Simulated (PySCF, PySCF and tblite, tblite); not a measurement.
# C3H4BF3: a path driven as a shift of bonds, and NMR exchange, part 2 of 2

PySCF and tblite. Atoms count from 0. Earlier steps stand in the parts before.

### Step 12. Shieldings, start: PBE0/pcseg-1

What the job is given:

```
{"job": {"kind": "nmr", "xc": "PBE0", "basis": "pcseg-1", "pop": false}, "charge": 0, "multiplicity": 1}
C     -1.386256     0.970607     0.347376
C     -0.690664    -0.096331     0.734925
F     -1.098589    -0.792144     1.819650
C      0.537270    -0.712378     0.144019
B      1.243619    -0.057374    -1.092537
F      0.964026     1.144625    -1.569697
F      2.211311    -0.718171    -1.707077
H     -2.273956     1.272614     0.905364
H     -1.077511     1.551855    -0.518718
H      1.307456    -0.788977     0.938426
H      0.326200    -1.770288    -0.102108
```

Output:

```text
coarse grid: 10088 points
cycle   1  E = -440.5224688558  dE =  8.088e-01  |g| = 6.632e-01  |ddm| = 3.307e+00
cycle   2  E = -440.4496047974  dE =  7.286e-02  |g| = 9.341e-01  |ddm| = 1.071e+00
cycle   3  E = -440.6034260494  dE = -1.538e-01  |g| = 8.930e-02  |ddm| = 6.548e-01
cycle   4  E = -440.6052500274  dE = -1.824e-03  |g| = 3.322e-02  |ddm| = 1.111e-01
cycle   5  E = -440.6054921453  dE = -2.421e-04  |g| = 1.152e-02  |ddm| = 3.406e-02
cycle   6  E = -440.6055205077  dE = -2.836e-05  |g| = 2.917e-03  |ddm| = 1.197e-02
cycle   7  E = -440.6055224582  dE = -1.950e-06  |g| = 5.952e-04  |ddm| = 2.714e-03
final grid: 101136 points
cycle   8  E = -440.6599249489  dE = -3.541e-05  |g| = 7.069e-03  |ddm| = 2.110e-02
cycle   9  E = -440.6599183545  dE =  6.594e-06  |g| = 9.491e-03  |ddm| = 1.232e-02
cycle  10  E = -440.6599356269  dE = -1.727e-05  |g| = 1.003e-03  |ddm| = 7.147e-03
cycle  11  E = -440.6599358093  dE = -1.823e-07  |g| = 1.400e-04  |ddm| = 8.849e-04
cycle  12  E = -440.6599358117  dE = -2.494e-09  |g| = 7.296e-05  |ddm| = 1.504e-04
cycle  13  E = -440.6599358129  dE = -1.119e-09  |g| = 2.168e-05  |ddm| = 7.435e-05
cycle  14  E = -440.6599358130  dE = -1.120e-10  |g| = 5.329e-06  |ddm| = 2.205e-05
converged SCF energy = -440.6599358130

GIAO shielding tensors (ppm)
atom      isotropic    diamagn.    paramagn.     s11        s22        s33       span
  0 C       96.388     259.480    -163.092     -0.846    120.134    169.877    170.724
  1 C       24.252     251.231    -226.979    -78.702     73.357     78.102    156.804
  2 F      260.088     476.532    -216.445    167.283    286.619    326.361    159.078
  3 C      174.584     255.248     -80.664    161.456    162.137    200.159     38.703
  4 B       80.245     197.134    -116.889     57.499     86.263     96.973     39.474
  5 F      251.425     467.546    -216.121     75.008    293.303    385.965    310.957
  6 F      251.129     463.895    -212.766     82.952    302.021    368.414    285.461
  7 H       26.353      28.916      -2.563     23.853     24.584     30.622      6.769
  8 H       26.193      32.193      -6.000     23.283     25.434     29.862      6.580
  9 H       29.354      29.563      -0.208     25.229     28.567     34.267      9.038
 10 H       29.285      29.807      -0.523     24.944     28.704     34.206      9.262
```

Run time: 6.7 s. Hardware: 1 thread of Arm Neoverse V2, shared host; peak memory 0.56 GiB.

In short: HOMO -7.57 eV, LUMO -0.07 eV; dipole 0.32 D.

### Step 13. Single-point energy, saddle of leg 1: PBE0/pcseg-1

What the job is given:

```
{"job": {"kind": "sp", "xc": "PBE0", "basis": "pcseg-1", "pop": false}, "charge": 0, "multiplicity": 1}
C     -1.113276     0.591681    -0.201469
C     -0.442245    -0.189734     0.762025
F     -0.304611     0.335916     1.967210
C      0.552612    -1.097718     0.344921
B      0.643760     0.442501    -0.597850
F      1.454658     1.401369    -0.086343
F      0.776230     0.147750    -1.919443
H     -1.601806     1.502541     0.149705
H     -1.556171     0.086278    -1.061977
H      1.280926    -1.415252     1.093448
H      0.309923    -1.805333    -0.450227
```

Output:

```text
coarse grid: 10088 points
cycle   1  E = -440.4631668487  dE =  1.032e+00  |g| = 7.213e-01  |ddm| = 3.332e+00
cycle   2  E = -440.3685754135  dE =  9.459e-02  |g| = 1.053e+00  |ddm| = 1.358e+00
cycle   3  E = -440.5606915435  dE = -1.921e-01  |g| = 6.972e-02  |ddm| = 8.061e-01
cycle   4  E = -440.5616058398  dE = -9.143e-04  |g| = 3.151e-02  |ddm| = 7.904e-02
cycle   5  E = -440.5618234960  dE = -2.177e-04  |g| = 8.458e-03  |ddm| = 3.033e-02
cycle   6  E = -440.5618361510  dE = -1.265e-05  |g| = 2.253e-03  |ddm| = 9.274e-03
cycle   7  E = -440.5618371523  dE = -1.001e-06  |g| = 2.994e-04  |ddm| = 2.031e-03
final grid: 101136 points
cycle   8  E = -440.6137070153  dE = -3.660e-05  |g| = 5.227e-03  |ddm| = 2.086e-02
cycle   9  E = -440.6137047641  dE =  2.251e-06  |g| = 6.441e-03  |ddm| = 9.680e-03
cycle  10  E = -440.6137134554  dE = -8.691e-06  |g| = 1.000e-03  |ddm| = 5.126e-03
cycle  11  E = -440.6137136165  dE = -1.611e-07  |g| = 1.389e-04  |ddm| = 8.364e-04
cycle  12  E = -440.6137136196  dE = -3.107e-09  |g| = 4.010e-05  |ddm| = 1.253e-04
cycle  13  E = -440.6137136199  dE = -2.608e-10  |g| = 1.390e-05  |ddm| = 3.599e-05
converged SCF energy = -440.6137136199
```

Wall time 3.6 s (1 thread of Arm Neoverse V2, shared host); peak memory 0.55 GiB.

This run: HOMO -7.67 eV, LUMO -1.49 eV; dipole 3.01 D.

### Step 14. Second level: PBE0/pcseg-1 + D3(BJ)

What the job is given:

```
{"job": {"smiles": "C=C(F)CB(F)F", "charge": 0, "mult": 1, "motion": "shift", "what": "1,3-shift of an allyl metalloid", "atoms": [4, 3, 0], "drives": [{"terms": [["d", [4, 3], 1], ["d", [4, 0], -1]], "neg": true, "n": 14}], "study": "path", "level": {"kind": "nmr", "xc": "PBE0", "basis": "pcseg-1", "wide": true}, "fields": [100, 360, 600], "first": 4, "seed": 499, "refine": {"xc": "B3LYP", "basis": "def2-SVP"}, "kind": "pathvar"}, "charge": 0, "multiplicity": 1}
C     -1.436897     0.871543     0.271790
C     -0.634970    -0.047053     0.771385
F     -0.831887    -0.469143     2.046847
C      0.503547    -0.767615     0.115238
B      1.295340     0.002075    -1.014061
F      1.179814     1.283799    -1.278217
F      2.175215    -0.621890    -1.768783
H     -2.230135     1.292289     0.862572
H     -1.309689     1.230237    -0.730395
H      1.213822    -1.047243     0.901921
H      0.138745    -1.722958    -0.278674
```

Output:

```text
stationary points (kcal/mol above the start)
  n  kind          group   xTB      DFT    lowest mode
  0  minimum      C1       0.00     0.00      15.8
  1  saddle       Cs      24.43    28.96    -443.8
  2  minimum      C1       0.00     0.00      19.0

GFN2-xTB energies: T/K, barrier G, reaction G (kcal/mol), k forward, k back (1/s)
 150.00    24.47     0.03   6.86e-24   7.54e-24
 200.00    24.75     0.04   3.77e-15   4.13e-15
 250.00    25.03     0.04   6.92e-10   7.57e-10
 298.15    25.29     0.05    1.8e-06   1.96e-06
 350.00    25.57     0.06   0.000783   0.000855
 400.00    25.84     0.07     0.0632     0.0689
 500.00    26.37     0.09         31       33.8

B3LYP-D3(BJ)/def2-SVP energies: T/K, barrier G, reaction G (kcal/mol), k forward, k back (1/s)
 150.00    30.42     0.03    1.5e-32   1.64e-32
 200.00    30.69     0.04   1.21e-21   1.32e-21
 250.00    30.97     0.04    4.4e-15   4.81e-15
 298.15    31.24     0.05    7.9e-11   8.62e-11
 350.00    31.52     0.06   1.52e-07   1.66e-07
 400.00    31.79     0.07   3.57e-05   3.89e-05
 500.00    32.32     0.08     0.0781     0.0851

PBE0/pcSseg-1 + D3(BJ) energies: T/K, barrier G, reaction G (kcal/mol), k forward, k back (1/s)
 150.00    28.55     0.03   7.87e-30   8.63e-30
 200.00    28.83     0.04   1.32e-19   1.45e-19
 250.00    29.10     0.04   1.89e-13   2.06e-13
 298.15    29.37     0.05   1.84e-09   2.01e-09
 350.00    29.65     0.06   2.23e-06   2.43e-06
 400.00    29.92     0.07   0.000374   0.000408
 500.00    30.45     0.08      0.512      0.557

PBE0/pcseg-1 + D3(BJ) energies: T/K, barrier G, reaction G (kcal/mol), k forward, k back (1/s)
 150.00    29.00     0.03   1.74e-30   1.91e-30
 200.00    29.27     0.04   4.27e-20   4.67e-20
 250.00    29.55     0.04   7.64e-14   8.35e-14
 298.15    29.82     0.05   8.65e-10   9.44e-10
 350.00    30.10     0.06   1.17e-06   1.27e-06
 400.00    30.37     0.07   0.000213   0.000232
 500.00    30.90     0.08      0.326      0.355
```

Run time: 3.3 min. Hardware: 1 thread of Arm Neoverse V2, shared host; peak memory 0.7 GiB. This counts the runs that the step sums up.

Barriers by level (kcal/mol; entropies in cal/(mol K)). Zero-point and thermal terms come from xTB in every row. ΔG‡ leaves symmetry out; the rate counts one path; effective ΔG‡, where given, is the barrier that would give that rate by Eyring's equation alone:

```
                 level    ΔE‡  with zero-point    ΔH‡   ΔS‡  ΔG‡ (298 K)  ΔE of reaction  k at 298 K (1/s)  effective ΔG‡
              GFN2-xTB  24.43            23.82  23.08  -7.4        25.29            0.00           1.8e-06          25.29
 B3LYP-D3(BJ)/def2-SVP  30.38            29.76  29.02  -7.4        31.24            0.00           7.9e-11          31.24
PBE0/pcSseg-1 + D3(BJ)  28.51            27.90  27.15  -7.4        29.37            0.00           1.8e-09          29.37
 PBE0/pcseg-1 + D3(BJ)  28.96            28.35  27.60  -7.4        29.82            0.00           8.7e-10          29.82
```

### Step 15. Shieldings, start: B3LYP/pcSseg-1

What the job is given:

```
{"job": {"kind": "nmr", "xc": "B3LYP", "basis": "pcSseg-1", "pop": false}, "charge": 0, "multiplicity": 1}
C     -1.386256     0.970607     0.347376
C     -0.690664    -0.096331     0.734925
F     -1.098589    -0.792144     1.819650
C      0.537270    -0.712378     0.144019
B      1.243619    -0.057374    -1.092537
F      0.964026     1.144625    -1.569697
F      2.211311    -0.718171    -1.707077
H     -2.273956     1.272614     0.905364
H     -1.077511     1.551855    -0.518718
H      1.307456    -0.788977     0.938426
H      0.326200    -1.770288    -0.102108
```

Output:

```text
coarse grid: 10088 points
cycle   1  E = -441.0141743132  dE =  7.990e-01  |g| = 8.303e-01  |ddm| = 2.933e+00
cycle   2  E = -440.8786796130  dE =  1.355e-01  |g| = 1.257e+00  |ddm| = 1.163e+00
cycle   3  E = -441.1271876854  dE = -2.485e-01  |g| = 1.160e-01  |ddm| = 7.248e-01
cycle   4  E = -441.1302544062  dE = -3.067e-03  |g| = 3.898e-02  |ddm| = 1.190e-01
cycle   5  E = -441.1305644397  dE = -3.100e-04  |g| = 1.668e-02  |ddm| = 3.544e-02
cycle   6  E = -441.1306244027  dE = -5.996e-05  |g| = 3.319e-03  |ddm| = 1.364e-02
cycle   7  E = -441.1306268423  dE = -2.440e-06  |g| = 8.970e-04  |ddm| = 2.864e-03
final grid: 101136 points
cycle   8  E = -441.1885592231  dE = -5.194e-05  |g| = 7.759e-03  |ddm| = 1.806e-02
cycle   9  E = -441.1885475511  dE =  1.167e-05  |g| = 1.163e-02  |ddm| = 1.127e-02
cycle  10  E = -441.1885696529  dE = -2.210e-05  |g| = 9.701e-04  |ddm| = 7.226e-03
cycle  11  E = -441.1885698151  dE = -1.623e-07  |g| = 2.049e-04  |ddm| = 8.017e-04
cycle  12  E = -441.1885698200  dE = -4.911e-09  |g| = 1.207e-04  |ddm| = 1.895e-04
cycle  13  E = -441.1885698234  dE = -3.341e-09  |g| = 2.334e-05  |ddm| = 9.493e-05
cycle  14  E = -441.1885698235  dE = -1.261e-10  |g| = 7.547e-06  |ddm| = 2.219e-05
converged SCF energy = -441.1885698235

GIAO shielding tensors (ppm)
atom      isotropic    diamagn.    paramagn.     s11        s22        s33       span
  0 C       81.211     258.319    -177.108    -19.824    109.514    153.943    173.767
  1 C        7.642     251.458    -243.816   -101.105     60.416     63.615    164.721
  2 F      244.749     476.372    -231.623    148.454    270.777    315.016    166.562
  3 C      161.101     255.208     -94.107    147.475    149.301    186.526     39.051
  4 B       69.167     193.114    -123.947     44.968     77.882     84.651     39.683
  5 F      237.316     471.440    -234.124     53.509    286.908    371.532    318.024
  6 F      234.420     467.486    -233.066     57.094    291.988    354.176    297.082
  7 H       26.459      28.929      -2.470     23.978     24.795     30.603      6.626
  8 H       26.318      32.371      -6.053     23.518     25.485     29.951      6.433
  9 H       29.388      29.674      -0.286     25.470     28.676     34.019      8.549
 10 H       29.338      29.941      -0.603     25.199     28.833     33.983      8.784
```

Wall time 8.7 s (1 thread of Arm Neoverse V2, shared host); peak memory 0.69 GiB.

Key values: HOMO -7.31 eV, LUMO -0.34 eV; dipole 0.31 D.

### Step 16. Single-point energy, saddle of leg 1: B3LYP/pcSseg-1

What the job is given:

```
{"job": {"kind": "sp", "xc": "B3LYP", "basis": "pcSseg-1", "pop": false}, "charge": 0, "multiplicity": 1}
C     -1.113276     0.591681    -0.201469
C     -0.442245    -0.189734     0.762025
F     -0.304611     0.335916     1.967210
C      0.552612    -1.097718     0.344921
B      0.643760     0.442501    -0.597850
F      1.454658     1.401369    -0.086343
F      0.776230     0.147750    -1.919443
H     -1.601806     1.502541     0.149705
H     -1.556171     0.086278    -1.061977
H      1.280926    -1.415252     1.093448
H      0.309923    -1.805333    -0.450227
```

Output:

```text
coarse grid: 10088 points
cycle   1  E = -440.9493314475  dE =  1.010e+00  |g| = 8.790e-01  |ddm| = 2.957e+00
cycle   2  E = -440.7807985475  dE =  1.685e-01  |g| = 1.383e+00  |ddm| = 1.456e+00
cycle   3  E = -441.0769788821  dE = -2.962e-01  |g| = 1.016e-01  |ddm| = 9.151e-01
cycle   4  E = -441.0791042398  dE = -2.125e-03  |g| = 3.892e-02  |ddm| = 9.542e-02
cycle   5  E = -441.0794152922  dE = -3.111e-04  |g| = 1.200e-02  |ddm| = 3.015e-02
cycle   6  E = -441.0794396508  dE = -2.436e-05  |g| = 2.617e-03  |ddm| = 1.072e-02
cycle   7  E = -441.0794407201  dE = -1.069e-06  |g| = 4.596e-04  |ddm| = 1.842e-03
final grid: 101136 points
cycle   8  E = -441.1341605129  dE = -4.987e-05  |g| = 5.027e-03  |ddm| = 1.725e-02
cycle   9  E = -441.1341570489  dE =  3.464e-06  |g| = 6.767e-03  |ddm| = 7.080e-03
cycle  10  E = -441.1341657906  dE = -8.742e-06  |g| = 9.420e-04  |ddm| = 4.246e-03
cycle  11  E = -441.1341659213  dE = -1.307e-07  |g| = 2.083e-04  |ddm| = 7.127e-04
cycle  12  E = -441.1341659283  dE = -6.972e-09  |g| = 4.286e-05  |ddm| = 1.372e-04
cycle  13  E = -441.1341659285  dE = -2.149e-10  |g| = 2.060e-05  |ddm| = 3.593e-05
converged SCF energy = -441.1341659285
```

Wall time 4.6 s (1 thread of Arm Neoverse V2, shared host); peak memory 0.57 GiB.

Key values: HOMO -7.41 eV, LUMO -1.69 eV; dipole 3.03 D.

### Step 17. Second level: B3LYP/pcSseg-1 + D3(BJ)

What the job is given:

```
{"job": {"smiles": "C=C(F)CB(F)F", "charge": 0, "mult": 1, "motion": "shift", "what": "1,3-shift of an allyl metalloid", "atoms": [4, 3, 0], "drives": [{"terms": [["d", [4, 3], 1], ["d", [4, 0], -1]], "neg": true, "n": 14}], "study": "path", "level": {"kind": "nmr", "xc": "B3LYP", "basis": "pcSseg-1", "wide": true}, "fields": [100, 360, 600], "first": 4, "seed": 499, "refine": {"xc": "B3LYP", "basis": "def2-SVP"}, "kind": "pathvar"}, "charge": 0, "multiplicity": 1}
C     -1.436897     0.871543     0.271790
C     -0.634970    -0.047053     0.771385
F     -0.831887    -0.469143     2.046847
C      0.503547    -0.767615     0.115238
B      1.295340     0.002075    -1.014061
F      1.179814     1.283799    -1.278217
F      2.175215    -0.621890    -1.768783
H     -2.230135     1.292289     0.862572
H     -1.309689     1.230237    -0.730395
H      1.213822    -1.047243     0.901921
H      0.138745    -1.722958    -0.278674
```

Output:

```text
stationary points (kcal/mol above the start)
  n  kind          group   xTB      DFT    lowest mode
  0  minimum      C1       0.00     0.00      15.8
  1  saddle       Cs      24.43    33.93    -443.8
  2  minimum      C1       0.00     0.00      19.0

GFN2-xTB energies: T/K, barrier G, reaction G (kcal/mol), k forward, k back (1/s)
 150.00    24.47     0.03   6.86e-24   7.54e-24
 200.00    24.75     0.04   3.77e-15   4.13e-15
 250.00    25.03     0.04   6.92e-10   7.57e-10
 298.15    25.29     0.05    1.8e-06   1.96e-06
 350.00    25.57     0.06   0.000783   0.000855
 400.00    25.84     0.07     0.0632     0.0689
 500.00    26.37     0.09         31       33.8

B3LYP-D3(BJ)/def2-SVP energies: T/K, barrier G, reaction G (kcal/mol), k forward, k back (1/s)
 150.00    30.42     0.03    1.5e-32   1.64e-32
 200.00    30.69     0.04   1.21e-21   1.32e-21
 250.00    30.97     0.04    4.4e-15   4.81e-15
 298.15    31.24     0.05    7.9e-11   8.62e-11
 350.00    31.52     0.06   1.52e-07   1.66e-07
 400.00    31.79     0.07   3.57e-05   3.89e-05
 500.00    32.32     0.08     0.0781     0.0851

PBE0/pcSseg-1 + D3(BJ) energies: T/K, barrier G, reaction G (kcal/mol), k forward, k back (1/s)
 150.00    28.55     0.03   7.87e-30   8.63e-30
 200.00    28.83     0.04   1.32e-19   1.45e-19
 250.00    29.10     0.04   1.89e-13   2.06e-13
 298.15    29.37     0.05   1.84e-09   2.01e-09
 350.00    29.65     0.06   2.23e-06   2.43e-06
 400.00    29.92     0.07   0.000374   0.000408
 500.00    30.45     0.08      0.512      0.557

B3LYP/pcSseg-1 + D3(BJ) energies: T/K, barrier G, reaction G (kcal/mol), k forward, k back (1/s)
 150.00    33.97     0.03   9.96e-38   1.09e-37
 200.00    34.25     0.04   1.58e-25   1.73e-25
 250.00    34.52     0.04   3.44e-18   3.76e-18
 298.15    34.79     0.05   1.96e-13   2.14e-13
 350.00    35.07     0.06   9.18e-10      1e-09
 400.00    35.34     0.07   4.09e-07   4.45e-07
 500.00    35.87     0.08    0.00219    0.00238
```

It took 3.5 min on 1 thread of Arm Neoverse V2, shared host; peak memory 0.7 GiB. This counts the runs that the step sums up.

Barriers by level (kcal/mol; entropies in cal/(mol K)). Zero-point and thermal terms come from xTB in every row. ΔG‡ leaves symmetry out; the rate counts one path; effective ΔG‡, where given, is the barrier that would give that rate by Eyring's equation alone:

```
                  level    ΔE‡  with zero-point    ΔH‡   ΔS‡  ΔG‡ (298 K)  ΔE of reaction  k at 298 K (1/s)  effective ΔG‡
               GFN2-xTB  24.43            23.82  23.08  -7.4        25.29            0.00           1.8e-06          25.29
  B3LYP-D3(BJ)/def2-SVP  30.38            29.76  29.02  -7.4        31.24            0.00           7.9e-11          31.24
 PBE0/pcSseg-1 + D3(BJ)  28.51            27.90  27.15  -7.4        29.37            0.00           1.8e-09          29.37
B3LYP/pcSseg-1 + D3(BJ)  33.93            33.32  32.58  -7.4        34.79            0.00             2e-13          34.79
```

### Step 18. Summary of results

What follows sums up all 2 parts.

```
                               quantity                               value
       barrier (PBE0/pcSseg-1 + D3(BJ))  ΔE‡ 28.5, ΔG‡(298 K) 29.4 kcal/mol
                     barrier (GFN2-xTB)                   ΔE‡ 24.4 kcal/mol
                          rate at 298 K                         1.8e-09 s⁻¹
                        end of the path   the start, renumbered or mirrored
                  coalescence of 13C C0                    794 K at 600 MHz
stages that failed or stayed incomplete                                   1
```

DFT puts the top 28.5 kcal/mol above the start (xTB: 24.4); the rate from the DFT barrier is 1.8e-09 s⁻¹ at 298 K. An error of 1.4 kcal/mol changes that rate tenfold. The 13C lines of C0 and its partners, 12189 Hz apart at 600 MHz, merge at 794 K, so by this path alone the exchange at 298 K is slow for them; other paths were not followed. It was not proven that each saddle links the two ends. PBE0/pcseg-1 + D3(BJ) moves the barrier from 28.5 to 29.0 kcal/mol. B3LYP/pcSseg-1 + D3(BJ) moves the barrier from 28.5 to 33.9 kcal/mol.
